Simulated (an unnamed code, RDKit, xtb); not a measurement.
# C4H8OSeSi: ranking a sample of isomers, part 2 of 2

A sample of isomers of C4H8OSeSi is drawn. Aim: find which of them has the lowest free energy at 298.15 K, then its properties. The sample is small against all isomers, and the most stable one of this formula need not be in it.

xtb, the unnamed code and PySCF; isolated molecules.

## Step 9: The final energy

Single points at CCSD(T)/def2-SVP + MP2/def2-TZVPP - MP2/def2-SVP on the refined geometries decide the order.

c566a, CCSD(T)/def2-SVP:

input.yaml reads:

```yaml
crystal:
  periodic: [false, false, false]
  atoms:
    - {symbol: C, position_ang: [-2.809476, 0.718991, -2.819598]}
    - {symbol: C, position_ang: [-1.707474, 1.483225, -2.965519]}
    - {symbol: C, position_ang: [0.034368, -0.470725, 0.063736]}
    - {symbol: C, position_ang: [-0.320412, 0.828189, 0.783522]}
    - {symbol: O, position_ang: [-0.311976, -0.409324, -1.314131]}
    - {symbol: Se, position_ang: [0.426270, 2.360844, -0.260737]}
    - {symbol: Si, position_ang: [-0.101681, 1.076220, -2.105381]}
    - {symbol: H, position_ang: [-3.762979, 0.959479, -3.321045]}
    - {symbol: H, position_ang: [-2.790455, -0.187788, -2.191264]}
    - {symbol: H, position_ang: [-1.756125, 2.380870, -3.609977]}
    - {symbol: H, position_ang: [1.039469, 1.081588, -3.084467]}
    - {symbol: H, position_ang: [-0.529205, -1.317229, 0.515164]}
    - {symbol: H, position_ang: [1.122368, -0.682037, 0.182763]}
    - {symbol: H, position_ang: [-1.416953, 0.964010, 0.864103]}
    - {symbol: H, position_ang: [0.128208, 0.876645, 1.794824]}
basis:
  gaussian:
    orbitals: def2-SVP
total_charge: 0
correlation:
  method: ccsd_t
  frozen_orbitals: {Se: 9, O: 1, H: 0, C: 1, Si: 5}
```

Command:

```sh
$ dft run input.yaml --threads 4 --pin off --max-ram 7830MiB --events-out events.jsonl --progress --plain --runs-dir runs
```

The log of the run, shortened:

```text
Warning: RAYON_NUM_THREADS=4 ignored (pool sized by the plan → 4); use --threads N
Functional definition: HF
  name "HF"
[...]
1605 factors; integrals over basis functions are off by at most 1.2e-3 eV
[...]
mean field -79436.73496936 eV, -2919.2461659711 hartree, gradient 5.5e-6 eV, S^2 0.000000; 0 other end points of the search recorded, 0 dependent functions left out; unrestricted orbitals would lower it
19 core orbitals not correlated: weight in the atoms' cores, before any rotation towards them, 1.000 or more for the frozen orbitals, at most 0.000 for the correlated occupied ones
reference -79436.73496936 eV, -2919.2461659711 hartree; 25, 25 occupied and 116, 116 virtual orbitals, 1605 factors
second order -28.60242986 eV of doubles, -0.00000000 eV of singles
cycle   1  -29.23084888 eV  change   -6.3e-1 eV  update   1.2e-1
[...]
cycle   9  -30.19986725 eV  change   -1.2e-5 eV  update   3.2e-5
perturbative correction -1.00671612 eV, -0.0369961349 hartree
Total energy: -79467.94155272 eV, -2920.3929867571 hartree
```

Wall time 54 s (4 threads of Arm Neoverse V1, shared host); peak memory 1.6 GiB.

## Step 10: c566a at MP2/def2-TZVPP

input.yaml reads:

```yaml
crystal:
  periodic: [false, false, false]
  atoms:
    - symbol: C
      position_ang: [-2.809476, 0.718991, -2.819598]
    - symbol: C
      position_ang: [-1.707474, 1.483225, -2.965519]
    - symbol: C
      position_ang: [0.034368, -0.470725, 0.063736]
    - symbol: C
      position_ang: [-0.320412, 0.828189, 0.783522]
    - symbol: O
      position_ang: [-0.311976, -0.409324, -1.314131]
    - symbol: Se
      position_ang: [0.426270, 2.360844, -0.260737]
    - symbol: Si
      position_ang: [-0.101681, 1.076220, -2.105381]
    - symbol: H
      position_ang: [-3.762979, 0.959479, -3.321045]
    - symbol: H
      position_ang: [-2.790455, -0.187788, -2.191264]
    - symbol: H
      position_ang: [-1.756125, 2.380870, -3.609977]
    - symbol: H
      position_ang: [1.039469, 1.081588, -3.084467]
    - symbol: H
      position_ang: [-0.529205, -1.317229, 0.515164]
    - symbol: H
      position_ang: [1.122368, -0.682037, 0.182763]
    - symbol: H
      position_ang: [-1.416953, 0.964010, 0.864103]
    - symbol: H
      position_ang: [0.128208, 0.876645, 1.794824]
basis:
  gaussian: {orbitals: def2-TZVPP}
correlation: {method: mp2, frozen_orbitals: {Se: 9, O: 1, H: 0, C: 1, Si: 5}}
```

Command:

```sh
$ dft run input.yaml --threads 4 --pin off --max-ram 7830MiB --events-out events.jsonl --progress --plain --runs-dir runs
```

The log of the run:

```text
Warning: RAYON_NUM_THREADS=4 ignored (pool sized by the plan → 4); use --threads N
[... 2 set-up lines as earlier in the session ...]
  exchange = exact_x
  correlation = 0
2156 factors; integrals over basis functions are off by at most 1.1e-3 eV
mean field evaluation 1: about -79449.7945 eV, gradient 4.2e1 eV
mean field evaluation 2: about -79450.2568 eV, gradient 4.2e1 eV
mean field evaluation 4: about -79454.8514 eV, gradient 5.9e0 eV
mean field evaluation 8: about -79454.9571 eV, gradient 2.9e-1 eV
mean field evaluation 16: about -79454.9576 eV, gradient 2.2e-6 eV
mean field -79454.95758066 eV, -2919.9158345848 hartree, gradient 2.2e-6 eV, S^2 0.000000; 0 other end points of the search recorded, 0 dependent functions left out; unrestricted orbitals would lower it
19 core orbitals not correlated: weight in the atoms' cores, before any rotation towards them, 1.000 or more for the frozen orbitals, at most 0.000 for the correlated occupied ones
reference -79454.95758066 eV, -2919.9158345848 hartree; 25, 25 occupied and 313, 313 virtual orbitals, 2156 factors
second order -34.92794500 eV of doubles, -0.00000000 eV of singles
Total energy: -79489.88552566 eV, -2921.1994128885 hartree
```

Wall time 14 s (4 threads of Arm Neoverse V1, shared host); peak memory 1.4 GiB.

## Step 11: c929b at CCSD(T)/def2-SVP

input.yaml reads:

```yaml
crystal:
  periodic: [false, false, false]
  atoms:
    - {symbol: C, position_ang: [0.362667, 3.084624, 0.024679]}
    - {symbol: C, position_ang: [0.319117, 1.941074, -0.674605]}
    - {symbol: C, position_ang: [-0.756352, 0.867425, -0.803784]}
    - {symbol: C, position_ang: [2.456328, -0.551998, 0.811333]}
    - {symbol: O, position_ang: [-0.066608, -0.108014, -1.632753]}
    - {symbol: Se, position_ang: [3.253328, -0.111737, -0.947122]}
    - {symbol: Si, position_ang: [1.368313, 0.833089, -1.784821]}
    - {symbol: H, position_ang: [-0.487829, 3.430370, 0.639740]}
    - {symbol: H, position_ang: [1.256844, 3.729068, 0.010059]}
    - {symbol: H, position_ang: [-1.054007, 0.413096, 0.169942]}
    - {symbol: H, position_ang: [-1.678680, 1.230825, -1.313277]}
    - {symbol: H, position_ang: [1.720830, 1.256879, -3.183449]}
    - {symbol: H, position_ang: [3.233160, -1.086347, 1.387717]}
    - {symbol: H, position_ang: [1.579070, -1.207351, 0.663150]}
    - {symbol: H, position_ang: [2.164942, 0.375353, 1.337895]}
basis:
  gaussian: {orbitals: def2-SVP}
total_charge: 0
correlation: {method: ccsd_t, frozen_orbitals: {Se: 9, O: 1, H: 0, C: 1, Si: 5}}
```

Command:

```sh
$ dft run input.yaml --threads 4 --pin off --max-ram 7830MiB --events-out events.jsonl --progress --plain --runs-dir runs
```

The log of the run, shortened:

```text
Warning: RAYON_NUM_THREADS=4 ignored (pool sized by the plan → 4); use --threads N
[... 2 set-up lines as earlier in the session ...]
[...]
1606 factors; integrals over basis functions are off by at most 1.3e-3 eV
[...]
mean field -79435.80862144 eV, -2919.2121233130 hartree, gradient 5.1e-6 eV, S^2 0.000000; 0 other end points of the search recorded, 0 dependent functions left out; unrestricted orbitals would lower it
19 core orbitals not correlated: weight in the atoms' cores, before any rotation towards them, 1.000 or more for the frozen orbitals, at most 0.000 for the correlated occupied ones
reference -79435.80862144 eV, -2919.2121233130 hartree; 25, 25 occupied and 116, 116 virtual orbitals, 1606 factors
second order -28.66390654 eV of doubles, -0.00000000 eV of singles
cycle   1  -29.26961840 eV  change   -6.1e-1 eV  update   1.3e-1
[...]
cycle  10  -30.25993163 eV  change    1.9e-5 eV  update   2.1e-5
perturbative correction -1.01940288 eV, -0.0374623647 hartree
Total energy: -79467.08795595 eV, -2920.3616176542 hartree
```

Run time: 56 s. Hardware: 4 threads of Arm Neoverse V1, shared host; peak memory 1.6 GiB.

For c566a, c929b the log finds that unrestricted Hartree-Fock orbitals lie lower, a sign to watch the closed-shell reference there.

## Step 12: The ranking

Energies in kcal/mol from c566a; G adds the thermal terms to the CCSD(T)/def2-SVP + MP2/def2-TZVPP - MP2/def2-SVP energy. The columns left of the relaxed level are at the tight-binding geometries.

```
label               SMILES     spin  GFN2-xTB  HF/STO-3G  r2SCAN-D4/def2-SVP  PBE-D3(BJ)/def2-SVP  HF/def2-SVP  MP2/def2-SVP  CCSD(T)/def2-SVP + MP2/def2-TZVPP - MP2/def2-SVP     G  share at equilibrium     T1
c566a  C=C[Si@@H]1OCC[Se]1  singlet       0.0        0.0                 0.0                  0.0          0.0           0.0                                               0.0   0.0               100.0 %  0.011
c954b   C#C[Si@H](O)[Se]CC  singlet      23.7       38.9                20.1                 21.5         17.2          12.5                                              12.1   8.2               < 0.1 %  0.011
c929b  C=C1CO[Si@@H]1[Se]C  singlet      17.3       21.6                18.1                 16.4         21.4          19.9                                              18.3  16.6               < 0.1 %  0.011
```

Lowest found: c566a, `C=C[Si@@H]1OCC[Se]1`, a singlet. Bond lengths: C1–C2 1.349 Å, C3–C4 1.527 Å, C3–O5 1.422 Å, C4–Se6 1.999 Å, C2–Si7 1.867 Å, O5–Si7 1.696 Å, Se6–Si7 2.309 Å, C1–H8 1.104 Å, C1–H9 1.103 Å, C2–H10 1.106 Å, Si7–H11 1.504 Å, C3–H12 1.113 Å, C3–H13 1.115 Å, C4–H14 1.108 Å, C4–H15 1.107 Å. Some angles: C1–C2–Si7 122.0°, C3–C4–Se6 108.6°, C4–C3–O5 111.3°, C3–O5–Si7 117.4°, C4–Se6–Si7 84.6°, C2–Si7–O5 107.4°, C2–Si7–Se6 116.3°, O5–Si7–Se6 98.2°, C1–C2–H10 119.1°, Si7–C2–H10 118.9°.

```xyz
15

C    -2.8095    0.7190   -2.8196
C    -1.7075    1.4832   -2.9655
C     0.0344   -0.4707    0.0637
C    -0.3204    0.8282    0.7835
O    -0.3120   -0.4093   -1.3141
Se    0.4263    2.3608   -0.2607
Si   -0.1017    1.0762   -2.1054
H    -3.7630    0.9595   -3.3210
H    -2.7905   -0.1878   -2.1913
H    -1.7561    2.3809   -3.6100
H     1.0395    1.0816   -3.0845
H    -0.5292   -1.3172    0.5152
H     1.1224   -0.6820    0.1828
H    -1.4170    0.9640    0.8641
H     0.1282    0.8766    1.7948
```

## Step 13: What came out

This closing draws on all 2 parts.

```
                                 quantity                                                                     value
                   lowest structure found                                              C=C[Si@@H]1OCC[Se]1, singlet
                            next finalist                     C#C[Si@H](O)[Se]CC, singlet, 8.2 kcal/mol higher in G
share at equilibrium, among the finalists                                                                   100.0 %
                                   funnel  42 starts, 41 minima at GFN2-xTB, 16 screening runs, 3 relaxed, 3 ranked
```

What this shows: The search ends on `C=C[Si@@H]1OCC[Se]1`. Among the finalists first place is clear (8.2 kcal/mol); structures outside the list aren't covered. HF/STO-3G, r2SCAN-D4/def2-SVP, PBE-D3(BJ)/def2-SVP, HF/def2-SVP and MP2/def2-SVP already put its bonding pattern lowest among the structures in one piece; GFN2-xTB favours the singlet [SiH3]O[C@@H]1CC=C[Se]1 (c096b, not a finalist). 7 minima inside the window were never screened. The search is not exhaustive (a finite list of starts, one conformer a finalist), so a lower isomer can't be ruled out. Only 13 drawn patterns were tried, so whole families of isomers are missing, and the result ranks this sample alone.
